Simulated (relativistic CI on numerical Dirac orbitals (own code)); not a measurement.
# Og²⁺: one ion under different settings

Aim: see what numerical and physical settings do to the SCF, the total energy and the lowest levels of Og²⁺.

Program: relativistic CI on numerical Dirac orbitals (own code) version 3. Level of theory: Dirac-Coulomb-Breit CI, KLI orbitals optimised for each configuration, model QED (radiative potential, 1s self-energy scaled to tabulated hydrogen-like ionisation energies), numerical settings as typed. These are calculated values, not measurements, unless marked.

### 1 The system

```
ion            : Og²⁺ (Og III)
nuclear charge : 118
electrons      : 116
isotope        : A = 295
```

### 2 An attempt

Settings, as recorded:

```ini
atom Og  Z=118  charge=2  electrons=116
nucleus A=295  rms_radius_fm=6.1352
hamiltonian dirac-coulomb  breit=on  qed=on  c_scale=1
orbitals kli  potential=per-configuration
slater_scale 1
correlation none
mixing on
grid step=0.3 r_max=131.3
scf mixing=0.4 start=green max_iterations=81 tolerance=2e-08 node_fill=0.05
configurations
  [Rn] 5f14 6d10 7s2 7p4
  [Rn] 5f14 6d10 7s2 7p3 7d
  [Rn] 5f14 6d10 7s2 7p3 8s
end
```

The run is started by

```
$ python run_levels.py task.json out
```

One command runs all members of the session, one after another, from task.json.

From the run's result record (rounded, not every field):

```text
{
  "status": "not_converged",
  "warnings": ["SCF of 1s2 2s2 2p6 3s2 3p6 3d10 4s2 4p6 4d10 4f14 5s2 5p6 5d10 5f14 6s2 6p6 6d10 7s2 7p4 did not converge"],
  "scf_steps of the first configuration [iteration, E_Ha, residual, outer_eigenvalue_Ha]": [
    [1, -54695.86927, 4.08, -1.481],
    [2, -54818.68576, 1.77, -0.8886],
    [3, -54834.24202, 0.808, -0.868],
    [4, -54837.93765, 0.0895, -0.8826],
    [5, -54838.24866, 0.0529, -0.863],
    [6, -54838.21005, 0.0201, -0.8684],
    [7, -54838.08047, 0.0208, -0.8737],
    [8, -54838.07945, 0.0222, -0.8741],
    [9, -54838.188, 0.0152, -0.868],
    [10, -54838.18612, 0.00903, -0.87],
    ["...", "...", "...", "..."],
    [72, -54838.08791, 0.0168, -0.8727],
    [73, -54838.18146, 0.000413, -0.8726],
    [74, -54838.08798, 0.0167, -0.8726],
    [75, -54838.18152, 0.000511, -0.8725],
    [76, -54838.18135, 0.000206, -0.8726],
    [77, -54838.08794, 0.0167, -0.8727],
    [78, -54838.18146, 0.000408, -0.8726],
    [79, -54838.18134, 0.0002, -0.8726],
    [80, -54838.18135, 0.000208, -0.8726],
    [81, -54838.08797, 0.0167, -0.8726]
  ]
}
```

It took 0.041 s on 1 thread, shared host.

Cause: the run ended without a result. The SCF ran into its iteration limit before the residual met the tolerance. The input had grid step 0.3. 

### 3 With the usual settings

Settings: those of step 2 with these lines changed.

```diff
@@ -7,4 +7,4 @@
 mixing on
-grid step=0.3 r_max=131.3
-scf mixing=0.4 start=green max_iterations=81 tolerance=2e-08 node_fill=0.05
+grid step=0.0125 r_max=131.3
+scf mixing=0.4 start=green max_iterations=150 tolerance=2e-08 node_fill=0.05
 configurations
```

Result record:

```text
{
  "status": "converged",
  "levels [i, E_cm, J2, conf, term, w_term, w_jj]": [
    [0, 0, 4, "7p4", "3P", 0.7073, 0.9981],
    [1, 12964.82, 0, "7p4", "1S", 0.614, 0.997],
    [2, 65311.71, 4, "7p3 8s", "3P*", 0.4568, 0.989],
    [3, 68949.515, 2, "7p3 8s", "1P*", 0.273, 0.9107],
    [4, 83292.258, 4, "7p3 7d", "3D*", 0.3397, 0.8576],
    [5, 86055.98, 6, "7p3 7d", "3F*", 0.2802, 0.7648],
    [6, 86700.541, 8, "7p3 7d", "3F*", 0.4768, 0.9925],
    [7, 87671.039, 0, "7p3 7d", "3P*", 0.583, 0.9882],
    [8, 88256.329, 2, "7p3 7d", "3P*", 0.3195, 0.9482],
    [9, 91845.957, 4, "7p3 7d", "3D*", 0.3247, 0.8515],
    [10, 92426.012, 2, "7p4", "3P", 1, 1],
    [11, 98439.285, 4, "7p4", "1D", 0.7073, 0.9981],
    [12, 100616.95, 6, "7p3 7d", "3D*", 0.3812, 0.7618],
    [13, 105435.05, 2, "7p3 7d", "3D*", 0.4248, 0.8643],
    "... 16 more rows left out ..."
  ],
  "total_energy [Ha]": -54638.155969,
  "n_levels_all": 53,
  "overlap": 4.28265e-11,
  "scf_iterations": [12, 12, 12],
  "orbital_energies [Ha]": {"1s": -8133.3, "2s": -1698.59, "2p1/2": -1665.84, "2p3/2": -1124.34, "3s": -461.864, "3p1/2": -443.642, "3p3/2": -311.547, "3d3/2": -280.904, "3d5/2": -260.037, "4s": -136.612, "4p1/2": -127.175, "4p3/2": -88.8174, "4d3/2": -73.7442, "4d5/2": -67.9461, "4f5/2": -48.3002, "4f7/2": -46.5668, "5s": -38.185, "5p1/2": -33.7724, "5p3/2": -22.4397, "5d3/2": -15.9055, "5d5/2": -14.3737, "5f5/2": -6.5365, "5f7/2": -6.18145, "6s": -8.77862, "6p1/2": -7.04541, "6p3/2": -4.33273, "6d3/2": -2.22473, "6d5/2": -1.97076, "7s": -1.76142, "7p1/2": -1.28909, "7p3/2": -0.89292},
  "configurations [conf, odd, states, E_av_Ha, breit_Ha, qed_Ha]": [
    ["7p4", 0, 15, -54805.19402, 98.99, 68.35],
    ["7p3 7d", 1, 200, -54804.62899, 98.99, 68.35],
    ["7p3 8s", 1, 40, -54804.73455, 98.99, 68.35]
  ],
  "scf_steps of the first configuration [iteration, E_Ha, residual, outer_eigenvalue_Ha]": [
    [1, -54734.69108, 3.72, -1.433],
    [2, -54794.92844, 1.77, -0.969],
    [3, -54803.84072, 0.63, -0.8786],
    [4, -54805.17788, 0.0846, -0.9077],
    [5, -54805.18487, 0.0317, -0.8974],
    [6, -54805.19102, 0.0106, -0.8902],
    [7, -54805.19455, 0.00279, -0.8937],
    [8, -54805.19395, 0.000176, -0.8929],
    [9, -54805.194, 9.98e-05, -0.8929],
    [10, -54805.19402, 1.82e-06, -0.8929],
    [11, -54805.19402, 7.11e-07, -0.8929],
    [12, -54805.19402, 8.79e-09, -0.8929]
  ]
}
```

It took 0.64 s on 1 thread, shared host.

### 4 Node fill 0.01, grid step 0.006

Settings: those of step 3 with these lines changed.

```diff
@@ -7,4 +7,4 @@
 mixing on
-grid step=0.0125 r_max=131.3
-scf mixing=0.4 start=green max_iterations=150 tolerance=2e-08 node_fill=0.05
+grid step=0.006 r_max=131.3
+scf mixing=0.4 start=green max_iterations=150 tolerance=2e-08 node_fill=0.01
 configurations
```

Result record:

```text
{
  "status": "converged",
  "levels [i, E_cm, J2, conf, term, w_term]": [
    [0, 0, 4, "7p4", "3P", 0.7076],
    [1, 12984.595, 0, "7p4", "1S", 0.6136],
    [2, 65505.797, 4, "7p3 8s", "3P*", 0.4565],
    [3, 69143.699, 2, "7p3 8s", "1P*", 0.2727],
    [4, 83516.333, 4, "7p3 7d", "3D*", 0.3399],
    [5, 86279.815, 6, "7p3 7d", "3F*", 0.2801],
    [6, 86884.522, 8, "7p3 7d", "3F*", 0.4764],
    [7, 87908.582, 0, "7p3 7d", "3P*", 0.5822],
    "... 22 more rows left out ..."
  ],
  "total_energy [Ha]": -54638.126439,
  "n_levels_all": 53,
  "overlap": 4.32478e-11,
  "scf_iterations": [12, 12, 12],
  "orbital_energies [Ha]": {"1s": -8134.05, "2s": -1699.07, "2p1/2": -1666.37, "2p3/2": -1124.78, "3s": -462.108, "3p1/2": -443.905, "3p3/2": -311.767, "3d3/2": -281.144, "3d5/2": -260.263, "4s": -136.732, "4p1/2": -127.303, "4p3/2": -88.9239, "4d3/2": -73.8549, "4d5/2": -68.0507, "4f5/2": -48.4067, "4f7/2": -46.6702, "5s": -38.2333, "5p1/2": -33.8227, "5p3/2": -22.4725, "5d3/2": -15.9381, "5d5/2": -14.4038, "5f5/2": -6.56304, "5f7/2": -6.20695, "6s": -8.7986, "6p1/2": -7.06464, "6p3/2": -4.34439, "6d3/2": -2.23379, "6d5/2": -1.97875, "7s": -1.76687, "7p1/2": -1.29364, "7p3/2": -0.89551},
  "configurations [conf, odd, states, E_av_Ha, breit_Ha, qed_Ha]": [
    ["7p4", 0, 15, -54805.19866, 99.02, 68.35],
    ["7p3 7d", 1, 200, -54804.63349, 99.01, 68.35],
    ["7p3 8s", 1, 40, -54804.73913, 99.01, 68.35]
  ],
  "scf_steps of the first configuration [iteration, E_Ha, residual, outer_eigenvalue_Ha]": [
    [1, -54734.69158, 3.7, -1.433],
    [2, -54794.75157, 1.77, -0.9713],
    [3, -54803.82397, 0.627, -0.8811],
    [4, -54805.17516, 0.0835, -0.9102],
    [5, -54805.18939, 0.0313, -0.8999],
    [6, -54805.19691, 0.0104, -0.8929],
    [7, -54805.19884, 0.00273, -0.8963],
    [8, -54805.19863, 0.000178, -0.8955],
    [9, -54805.19865, 9.67e-05, -0.8955],
    [10, -54805.19866, 1.74e-06, -0.8955],
    [11, -54805.19866, 6.83e-07, -0.8955],
    [12, -54805.19866, 8.07e-09, -0.8955]
  ]
}
```

Run time: 1.3 s. Hardware: 1 thread, shared host.

### 5 Potential mixing 0.7, Slater scale 0.6, nuclear radius 6.7487

Settings, as recorded:

```ini
atom Og  Z=118  charge=2  electrons=116
nucleus A=295  rms_radius_fm=6.7487
hamiltonian dirac-coulomb  breit=on  qed=on  c_scale=1
orbitals kli  potential=per-configuration
slater_scale 0.6
correlation none
mixing on
grid step=0.0125 r_max=131.3
scf mixing=0.7 start=green max_iterations=150 tolerance=2e-08 node_fill=0.05
configurations
  [Rn] 5f14 6d10 7s2 7p4
  [Rn] 5f14 6d10 7s2 7p3 7d
  [Rn] 5f14 6d10 7s2 7p3 8s
end
```

Result record:

```text
{
  "status": "converged",
  "levels [i, E_cm, J2, conf, term, w_term]": [
    [0, 0, 4, "7p4", "3P", 0.6916],
    [1, 7875.8161, 0, "7p4", "1S", 0.6358],
    [2, 65125.359, 4, "7p3 8s", "3P*", 0.4757],
    [3, 67753.628, 2, "7p3 8s", "1P*", 0.2991],
    [4, 84398.604, 4, "7p3 7d", "3D*", 0.3343],
    [5, 86256.725, 6, "7p3 7d", "3F*", 0.2848],
    [6, 87057.914, 0, "7p3 7d", "3P*", 0.6183],
    [7, 87424.236, 8, "7p3 7d", "3F*", 0.4982],
    "... 22 more rows left out ..."
  ],
  "total_energy [Ha]": -54604.224332,
  "n_levels_all": 53,
  "overlap": 3.8621e-11,
  "scf_iterations": [11, 11, 10],
  "orbital_energies [Ha]": {"1s": -8121.46, "2s": -1695.88, "2p1/2": -1665.24, "2p3/2": -1124.42, "3s": -461.196, "3p1/2": -443.474, "3p3/2": -311.573, "3d3/2": -280.928, "3d5/2": -260.059, "4s": -136.417, "4p1/2": -127.127, "4p3/2": -88.827, "4d3/2": -73.7529, "4d5/2": -67.954, "4f5/2": -48.3071, "4f7/2": -46.5733, "5s": -38.1256, "5p1/2": -33.7588, "5p3/2": -22.4432, "5d3/2": -15.9085, "5d5/2": -14.3764, "5f5/2": -6.53861, "5f7/2": -6.18347, "6s": -8.76302, "6p1/2": -7.04246, "6p3/2": -4.33396, "6d3/2": -2.22563, "6d5/2": -1.97157, "7s": -1.75869, "7p1/2": -1.28883, "7p3/2": -0.893262},
  "configurations [conf, odd, states, E_av_Ha, breit_Ha, qed_Ha]": [
    ["7p4", 0, 15, -54770.74397, 98.81, 68.01],
    ["7p3 7d", 1, 200, -54770.17895, 98.81, 68],
    ["7p3 8s", 1, 40, -54770.28386, 98.81, 68.01]
  ],
  "scf_steps of the first configuration [iteration, E_Ha, residual, outer_eigenvalue_Ha]": [
    [1, -54700.3967, 3.71, -1.433],
    [2, -54761.22626, 1.57, -0.7551],
    [3, -54770.45366, 0.293, -0.9561],
    [4, -54770.73893, 0.0495, -0.8937],
    [5, -54770.74194, 0.00507, -0.8925],
    [6, -54770.74392, 0.000277, -0.8934],
    [7, -54770.74396, 3.74e-05, -0.8932],
    [8, -54770.74397, 1.67e-05, -0.8933],
    [9, -54770.74397, 1.02e-06, -0.8933],
    [10, -54770.74397, 4.1e-08, -0.8933],
    [11, -54770.74397, 1.57e-09, -0.8933]
  ]
}
```

It took 0.59 s on 1 thread, shared host.

The changed nuclear radius is not that of the isotope named.

(Continued in part 2 of 2.)
